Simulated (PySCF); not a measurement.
# CH2BBrO3 (SMILES OB1OC(Br)O1) at 4 levels

Wanted: a comparison of 4 runs (HF/3-21G, HF/def2-SVP, B3LYP/6-31G*, B3LYP/pcseg-2) of CH2BBrO3. The job is set up through a Python script.

The calculation is run with PySCF 2.14.0.

### 1 The molecule

CH2BBrO3: 8 atoms, total charge 0, spin state singlet. As SMILES, `OB1OC(Br)O1`. The shape is that of a PBE0-D4/def2-TZVP optimisation.

Bond lengths: O1–B2 1.333 Å, B2–O3 1.392 Å, O3–C4 1.404 Å, C4–Br5 1.936 Å, B2–O6 1.397 Å, C4–O6 1.408 Å, O1–H7 0.960 Å, C4–H8 1.088 Å. Some angles: O1–B2–O3 129.8°, O1–B2–O6 133.1°, O3–B2–O6 97.1°, B2–O3–C4 83.6°, O3–C4–Br5 113.2°, O3–C4–O6 96.0°, Br5–C4–O6 113.0°, B2–O6–C4 83.3°, B2–O1–H7 114.4°, O3–C4–H8 113.9°.

### 2 Energy and forces at HF/3-21G (run 1)

start.xyz

```xyz
8
CH2BBrO3
O     -0.781600    -1.874300    -0.581600
B     -0.248900    -0.692000    -0.271000
O      1.028200    -0.197400    -0.517900
C      0.528400     0.961400     0.098200
Br     1.488100     1.441100     1.709200
O     -0.756700     0.447700     0.356700
H     -1.694300    -1.982700    -0.303500
H      0.528800     1.839000    -0.545700
```

calc.py

```python
# OB1OC(Br)O1
import pyscf.grad
from pyscf import gto

mol = gto.Mole()
mol.atom = 'start.xyz'
mol.verbose = 4
mol.charge = 0
mol.max_memory = 1860
mol.spin = 0
mol.basis = '3-21g'
mol.build()

mf = mol.RHF()
mf.conv_tol = 1e-10
mf.kernel()
if not mf.converged:
    mf = mf.newton().run(mf.mo_coeff, mf.mo_occ)

energy = mf.e_tot
print('Final energy', energy)
grad = mf.Gradients().kernel()
dip = mf.dip_moment()
pop, q = mf.mulliken_pop()
```

On the command line:

```sh
$ OMP_NUM_THREADS=1 python calc.py
```

Output:

```text
PySCF version 2.14.0

[... 64 lines left out ...]
converged SCF energy = -2846.85575665528
Final energy -2846.855756655281
[... 11 lines left out ...]
Dipole moment(X, Y, Z, Debye): -2.43652,  0.26804, -0.49247
[... 80 lines left out ...]
charge of    7H =      0.29057
```

Run time: 5.4 s. Hardware: 1 thread of Intel Xeon at 2.70GHz, shared host; peak memory 0.14 GiB.

### 3 Energy and forces at HF/def2-SVP (run 2)

job.py

```python
# OB1OC(Br)O1
from pyscf import gto, scf

molecule = gto.M(
    atom='''
O   -0.781600  -1.874300  -0.581600
B   -0.248900  -0.692000  -0.271000
O    1.028200  -0.197400  -0.517900
C    0.528400   0.961400   0.098200
Br   1.488100   1.441100   1.709200
O   -0.756700   0.447700   0.356700
H   -1.694300  -1.982700  -0.303500
H    0.528800   1.839000  -0.545700
''',
    verbose=4,
    max_memory=1860,
    basis='def2-svp',
    charge=0,
)

mf = scf.RHF(molecule)
mf.conv_tol = 1e-10
mf.kernel()
if not mf.converged:
    mf = mf.newton().run(mf.mo_coeff, mf.mo_occ)

e_tot = mf.e_tot
print('Final energy', e_tot)
grad = mf.nuc_grad_method().kernel()
dip = mf.dip_moment()
pop, q = mf.mulliken_pop()
```

On the command line:

```sh
$ OMP_NUM_THREADS=1 python job.py
```

Output:

```text
PySCF version 2.14.0

[... 66 lines left out ...]
converged SCF energy = -2860.29990275752
Final energy -2860.299902757515
[... 11 lines left out ...]
Dipole moment(X, Y, Z, Debye): -2.25872,  0.00026, -0.67871
[... 121 lines left out ...]
charge of    7H =      0.09180
```

Run time: 16 s. Hardware: 1 thread of Intel Xeon at 2.70GHz, shared host; peak memory 0.27 GiB.

Run 3 isn't shown in full; the table further down has it.

### 4 Energy and forces at B3LYP/pcseg-2 (run 4)

input.py

```python
# OB1OC(Br)O1
from pyscf import gto, dft

system = gto.M(
    atom='''
O   -0.781600  -1.874300  -0.581600
B   -0.248900  -0.692000  -0.271000
O    1.028200  -0.197400  -0.517900
C    0.528400   0.961400   0.098200
Br   1.488100   1.441100   1.709200
O   -0.756700   0.447700   0.356700
H   -1.694300  -1.982700  -0.303500
H    0.528800   1.839000  -0.545700
''',
    max_memory=1860,
    verbose=4,
    basis='pcseg-2',
    spin=0,
)

mf = dft.RKS(system, xc='b3lyp')
mf.grids.level = 5
mf.conv_tol = 1e-10
mf.kernel()
if not mf.converged:
    mf = mf.newton().run(mf.mo_coeff, mf.mo_occ)

e_final = mf.e_tot
print('Final energy', e_final)
grad = mf.nuc_grad_method().kernel()
mf.analyze()
```

On the command line:

```sh
$ OMP_NUM_THREADS=1 python input.py
```

Output:

```text
PySCF version 2.14.0

[... 107 lines left out ...]
MO #5   energy= -56.2498331747522  occ= 2
[... 26 lines left out ...]
MO #32  energy= -0.370692995135586 occ= 2
[... 26 lines left out ...]
MO #59  energy= 0.366290968356933  occ= 0
[... 26 lines left out ...]
MO #86  energy= 1.04735180220736   occ= 0
[... 26 lines left out ...]
MO #113 energy= 1.76942410540354   occ= 0
[... 26 lines left out ...]
MO #140 energy= 2.97281031133844   occ= 0
[... 26 lines left out ...]
MO #167 energy= 4.10189752915008   occ= 0
[... 26 lines left out ...]
MO #194 energy= 5.47570128071275   occ= 0
[... 26 lines left out ...]
MO #221 energy= 7.92234336988222   occ= 0
[... 232 lines left out ...]
Dipole moment(X, Y, Z, Debye): -2.11993, -0.18127, -0.67763
```

It took 11 min on 1 thread of Intel Xeon at 2.70GHz, shared host; peak memory 1.8 GiB.

### 5 Overview of the runs

```csv
run,level,Cartesian functions,integration grid,energy (Eh),dipole moment (D),HOMO energy (eV),LUMO energy (eV),wall time
1,HF/3-21G,no,–,-2846.855757,2.50,-11.31,4.20,5.4 s
2,HF/def2-SVP,no,–,-2860.299903,2.36,-11.47,4.10,16 s
3,B3LYP/6-31G* (Cartesian functions),yes,5,-2863.821133,2.45,-7.99,-0.34,60 s
4,B3LYP/pcseg-2,no,5,-2864.303863,2.23,-8.21,-0.58,11 min
```

### 6 Results

```
                       quantity           value
            run 4: total energy  -2864.30386 Eh
           run 4: dipole moment          2.23 D
             run 4: HOMO energy        -8.21 eV
             run 4: LUMO energy        -0.58 eV
           run 4: HOMO–LUMO gap         7.63 eV
run 4: largest force on an atom      0.597 eV/Å
```

The dipole moment (its size) runs from 2.23 D (B3LYP/pcseg-2) to 2.50 D (HF/3-21G). The two ends differ in method and basis. The HOMO–LUMO gap runs from 7.63 eV (B3LYP/pcseg-2) to 15.56 eV (HF/def2-SVP). All runs together took 12 min, the longest 11 min.
